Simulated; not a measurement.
# TaTi2Si3: what a guessed cell relaxes into, part 2 of 2

The task: take a trial cell of TaTi2Si3 to zero force and stress.

DFT PBE, scalar-relativistic, plane waves, PAW.

## 4. Spin check on a coarse mesh

input.yaml reads:

```yaml
crystal:
  lattice:
    - [3.5683833605, 0.0, 0.0]
    - [0.0, 3.5683833605, 0.0]
    - [0.0, 0.0, 9.8627170096]
  atoms:
    - { symbol: Ti, position: [0.0, 0.0, 0.5], spin: 1.0 }
    - { symbol: Ti, position: [0.0, 0.0, 0.0], spin: 1.0 }
    - { symbol: Ta, position: [0.5, 0.5, 0.5] }
    - { symbol: Si, position: [0.0, 0.0, 0.7442297592] }
    - { symbol: Si, position: [0.0, 0.0, 0.2557702408] }
    - { symbol: Si, position: [0.5, 0.5, 0.0] }
basis:
  ecutwfc: 420
kpoints:
  mp_grid: { grid: [6, 6, 2] }
hamiltonian:
  xc: pbe
scf:
  occupations: { method: gaussian, width: 0.1 }
  lower_state_search: "off"
output:
  forces: true
  stress: true
  eigenvalues: true
  populations: true
magnetization:
  spin_polarized: true
```

Run with:

```console
$ dft run input.yaml --threads 1 --pin off --max-ram 2560MiB --backend cpu --events-out ev --progress --plain --runs-dir out
```

The log of the run (excerpt; [...] marks lines left out):

```text
[...]
SCF converged after 18 iterations
Magnetization: 0.0000 μB (24.5000 up, 24.5000 down)
Absolute magnetization: 0.0000 μB (∫|ρ↑−ρ↓|, with the PAW one-centre terms)
Spin contamination: 0.0000 ħ² per cell (⟨S²⟩ above its minimum at these occupations)
Per-site moments (μB) at R_I (Å): [(-1.2132438869550951e-6, 0.9936172126288453), (4.3655422499829455e-6, 1.0405681706011547), (1.123845500917709e-5, 1.0408315797341512), (-1.116571583057982e-6, 0.9936172126288453), (-1.1165715830621932e-6, 0.9936172126288453), (5.434630166521314e-7, [...]
Free energy (F): -16834.520919 eV
[...]
E sigma→0 (E₀):  -16834.508608 eV
Entropy (-TS):   -0.024622 eV (-4.104 meV/atom)
Fermi energy:    8.829425 eV
[...]
--- Forces (eV/Å), atoms counted from 1 ---
  atom   1  Ti     0.00000000     0.00000000     0.00000000
  atom   2  Ti    -0.00000000     0.00000000     0.00000000
  atom   3  Ta     0.00000000    -0.00000000     0.00000000
  atom   4  Si     0.00000000     0.00000000     0.00127126
  atom   5  Si    -0.00000000     0.00000000    -0.00127126
  atom   6  Si    -0.00000000    -0.00000000     0.00000000
[...]
--- Stress (GPa, compression-positive) ---
        0.085760       0.000000       0.000000
        0.000000       0.085760       0.000000
        0.000000       0.000000       0.002926
  P = ⅓ Tr σ = 0.0581 GPa (0.581 kbar)
--- Band table (eV; the first three rows and the last of 40) ---
[...]
--- Löwdin populations: 6 sites ---
  site symbol       q [e]    m [muB]
     0     Ti     11.8566    -0.0000
     1     Ti     11.5091     0.0000
     2     Ta     12.7293     0.0000
     3     Si      4.1598    -0.0000
     4     Si      4.1598    -0.0000
     5     Si      4.2807     0.0000
  spilling = 0.006217 (of n_electrons = 49.000000)
```

Run time: 19 s. Hardware: 1 thread of Arm Neoverse V1, shared host; peak memory 0.45 GiB.

Per atom:

| atom | Löwdin electrons |
| --- | --- |
| Ti1 | 11.86 |
| Ti2 | 11.51 |
| Ta3 | 12.73 |
| Si4 | 4.16 |
| Si5 | 4.16 |
| Si6 | 4.28 |

The Löwdin counts miss 0.30 of the 49 electrons, which the atomic orbitals do not span, so they are no charges.

The same cell is solved with trial moments on Ti. The largest site moment that stays is 0.00 μB and the cell's total 0.00 μB. The workflow keeps spin only above 0.25 μB on a site, so the next run goes without spin.

## 5. Final relaxation

The end of the coarse run is made exact in the group found at a tolerance of 0.06 Å and reduced to its primitive cell.

input.yaml reads:

```yaml
crystal:
  lattice:
    - [3.5683833605, 0.0, 0.0]
    - [0.0, 3.5683833605, 0.0]
    - [0.0, 0.0, 9.8627170096]
  atoms:
    - { symbol: Ti, position: [0.0, 0.0, 0.5] }
    - { symbol: Ti, position: [0.0, 0.0, 0.0] }
    - { symbol: Ta, position: [0.5, 0.5, 0.5] }
    - { symbol: Si, position: [0.0, 0.0, 0.7442297592] }
    - { symbol: Si, position: [0.0, 0.0, 0.2557702408] }
    - { symbol: Si, position: [0.5, 0.5, 0.0] }
basis:
  ecutwfc: 420
kpoints:
  mp_grid: { grid: [10, 10, 4] }
hamiltonian:
  xc: pbe
scf:
  occupations: { method: gaussian, width: 0.1 }
output:
  forces: true
  stress: true
  eigenvalues: true
relax:
  adjacent_minimum: "off"
  f_tol: 0.01
  max_steps: 80
  cell: { stress_tol: 0.05 }
```

Run with:

```console
$ dft run input.yaml --threads 1 --pin off --max-ram 2560MiB --backend cpu --events-out ev --progress --plain --runs-dir out
```

The log of the run (excerpt; [...] marks lines left out):

```text
Warning: RAYON_NUM_THREADS=1 ignored (pool sized by the plan → 1); use --threads N
[...]
Pseudopotentials: kind: paw
Pseudopotential: Ti, paw, valence charge 12, recommended cutoff 420 eV (normal), Ti.paw
Pseudopotential: Ta, paw, valence charge 13, recommended cutoff 420 eV (normal), Ta.paw
Pseudopotential: Si, paw, valence charge 4, recommended cutoff 420 eV (normal), Si.paw
Functional definition: PBE
[...]
Crystal: 6 atoms, lattice volume = 125.586 Å³
Basis set: ecut = 420 eV, 2437 PW (Γ), exchange–correlation on 48×48×144 points (8 copies of the dense FFT grid, shifted against one another)
Bands: 31, of which v1, the nominal top of the filled ones, is band 25 counted from 1 (24 counted from 0)
Symmetry: 16 space group operations
Space group: P4/mmm (ITA 123), of the structure as read, at distance tolerance 5.0e-5 Å
k-points: 63 of 400
[...]
--- Band table (eV; the first three rows and the last of 63) ---
[...]
--- Relaxed structure (2 steps of the walk, 2 accepted, 1 SCFs on fresh bases) ---
  F+E_penalty+E_count = -16834.53606854 eV   max|allowed force component| = 1.539e-3 eV/Å   (the final SCF, on the basis selected at the relaxed cell)
  cell:  # Å, volume = 125.0837 Å³
    - [3.5628694191453563, -5.146319335012089e-35, 1.3723518226698904e-34]
    - [-5.146319335012089e-35, 3.5628694191453563, 6.861759113349452e-35]
    - [4.741333923937392e-34, 1.896533569574957e-34, 9.853733220616586]
  atoms:
    - { symbol: Ti, position: [2.811044698294778e-36, 4.076014812527438e-35, 0.49999999999999994] }
    - { symbol: Ti, position: [6.184298336248528e-36, 3.7386894487320643e-35, 3.2927022611626304e-36] }
    - { symbol: Ta, position: [0.5, 0.5, 0.49999999999999994] }
    - { symbol: Si, position: [-1.0681969853520173e-35, 1.546074584062131e-35, 0.7441792039429785] }
    - { symbol: Si, position: [3.6543581077832203e-35, -6.465402806078005e-36, 0.25582079605702135] }
    - { symbol: Si, position: [0.5, 0.5, -4.068203565915221e-36] }
```

Wall time 45 s (1 thread of Arm Neoverse V1, shared host); peak memory 0.5 GiB.

The steps of the relaxation:

```
step  E - E(step 1) (eV/cell)  largest force component (eV/Å)  pressure (GPa)  volume (Å³)
   1                   0.0000                          0.0141           -0.29       125.59
   2                  -0.0005                          0.0016            0.03       125.08
   3                  -0.0004                          0.0015            0.03       125.08
```

Step 1 is the start. Step 3 repeats the geometry before it on a plane-wave basis chosen anew for that cell, so its energy need not be comparable with the rows above.

|  | before | after | change |
| --- | --- | --- | --- |
| a (Å) | 3.568 | 3.563 | -0.2 % |
| b (Å) | 3.568 | 3.563 | -0.2 % |
| c (Å) | 9.863 | 9.854 | -0.1 % |
| volume (Å³/atom) | 20.93 | 20.85 | -0.4 % |
| shortest distance (Å) | 2.409 | 2.406 | -0.1 % |
| space group (0.01 Å) | P4/mmm | P4/mmm | same |

Forces and stress were held to the start's 16 operations: a distortion of lower symmetry was not tested.

## 6. Variant: pseudopotentials.kind paw, pseudopotentials.source jth, occupations.method cold, occupations.width 0.025

Edit input.yaml of step 5 so:

```diff
@@ -18,8 +18,9 @@
   xc: pbe
+  pseudopotentials: { kind: paw, source: jth }
 scf:
-  occupations: { method: gaussian, width: 0.1 }
+  occupations: { method: cold, width: 0.025 }
 output:
   forces: true
+  eigenvalues: true
   stress: true
-  eigenvalues: true
 relax:
```

Run with:

```console
$ dft run input.yaml --threads 1 --pin off --max-ram 2560MiB --backend cpu --events-out ev --progress --plain --runs-dir out
```

The log of the run (excerpt; [...] marks lines left out):

```text
Warning: basis.ecutwfc = 420 eV is below the records' recommended 1290 eV, and the density's cutoff is lower with it unless basis.ecutrho_ratio is high enough to keep the records' density cutoff: compare with a run at a higher cutoff
Warning: <dir> the checks of this Ti dataset prove no rule for summing its radial tables, as where they were carried onto another mesh than they were made on, and Gregory's rule is taken, under which a leading mesh point left out moves its sums only by what lay on the interval it spanned. [...]
Warning: <dir> the checks of this Ta dataset prove no rule for summing its radial tables, as where they were carried onto another mesh than they were made on, and Gregory's rule is taken, under which a leading mesh point left out moves its sums only by what lay on the interval it spanned. [...]
Warning: <dir> the checks of this Si dataset prove no rule for summing its radial tables, as where they were carried onto another mesh than they were made on, and Gregory's rule is taken, under which a leading mesh point left out moves its sums only by what lay on the interval it spanned. [...]
Warning: RAYON_NUM_THREADS=1 ignored (pool sized by the plan → 1); use --threads N
[...]
Pseudopotentials: kind: paw
Pseudopotential: Ti, paw, valence charge 12, recommended cutoff 1230 eV (normal), Ti.paw
Pseudopotential: Ta, paw, valence charge 13, recommended cutoff 1290 eV (normal), Ta.paw
[...]
Fermi energy:    8.831213 eV
[...]
--- Forces (eV/Å), atoms counted from 1 ---
  atom   1  Ti    -0.00000000     0.00000000     0.00000000
  atom   2  Ti    -0.00000000     0.00000000     0.00000000
  atom   3  Ta    -0.00000000     0.00000000     0.00000000
  atom   4  Si    -0.00000000     0.00000000    -0.00001657
  atom   5  Si     0.00000000    -0.00000000     0.00001657
  atom   6  Si     0.00000000    -0.00000000     0.00000000
[...]
--- Stress (GPa, compression-positive) ---
        0.044301      -0.000000      -0.000000
       -0.000000       0.044301      -0.000000
       -0.000000      -0.000000       0.001302
  P = ⅓ Tr σ = 0.0300 GPa (0.300 kbar)
--- Band table (eV; the first three rows and the last of 63) ---
[...]
--- Relaxed structure (2 steps of the walk, 2 accepted, 1 SCFs on fresh bases) ---
  F+E_penalty+E_count = -16794.46615784 eV   max|allowed force component| = 1.657e-5 eV/Å   (the final SCF, on the basis selected at the relaxed cell)
  cell:  # Å, volume = 125.2074 Å³
    - [3.5639087656207, 1.3723518226698904e-34, 5.146319335012089e-35]
    - [1.3723518226698904e-34, 3.5639087656207, 6.861759113349452e-35]
    - [2.370666961968696e-34, 1.896533569574957e-34, 9.857729668923922]
  atoms:
    - { symbol: Ti, position: [1.1244178793179144e-35, 2.670492463380047e-35, 0.5] }
    - { symbol: Ti, position: [-2.2488357586358284e-36, 3.0078178271754197e-35, 2.2901950079404147e-22] }
    - { symbol: Ta, position: [0.5, 0.5, 0.5] }
    - { symbol: Si, position: [-2.2488357586358277e-35, 2.501829781482359e-35, 0.7442406185956402] }
    - { symbol: Si, position: [1.799068606908663e-35, 2.670492463380046e-35, 0.25575938140436] }
    - { symbol: Si, position: [0.5, 0.5, 2.290195007940356e-22] }
```

Run time: 50 s. Hardware: 1 thread of Arm Neoverse V1, shared host; peak memory 0.49 GiB.

| run | ending | energy change | pressure (GPa) | gap (eV) | force (eV/Å) | cycles | time |
| --- | --- | --- | --- | --- | --- | --- | --- |
| step 5 | converged | - | 0.0 | 0.00 | 0.00 | - | 45 s |
| variant | converged | not comparable | 0.0 | 0.00 | 0.00 | 23 | 50 s |

After a change of potentials the difference of the totals has no physical meaning; the final volume goes from 125.08 to 125.21 Å³. The smearing changed too. The cutoff is far under what these potentials recommend, so these values carry a basis error that can be large.

## 7. Outcome

The summary covers parts 1 to 2. Changes of volume or cell count from the first structure of part 1.

| quantity | value |
| --- | --- |
| symmetry at the end (tolerance 0.05 Å) | space group P4/mmm (No. 123) |
| conventional cell | a = 3.563 Å, b = 3.563 Å, c = 9.854 Å, α = 90.00°, β = 90.00°, γ = 90.00° |
| volume | 20.85 Å³/atom |
| energy over the elements | +0.75 eV/atom |
| gap on the mesh | none (metal) |

What this shows: The space group P4/mmm (No. 123) is kept, and the volume per atom grows by 19.0 % from the first guess. With a positive formation energy it can't be a ground state. No finished test with a distortion of lower symmetry is shown, so the end may be a saddle point. Spin-orbit coupling is left out for Ta. Other magnetic orders were not searched.
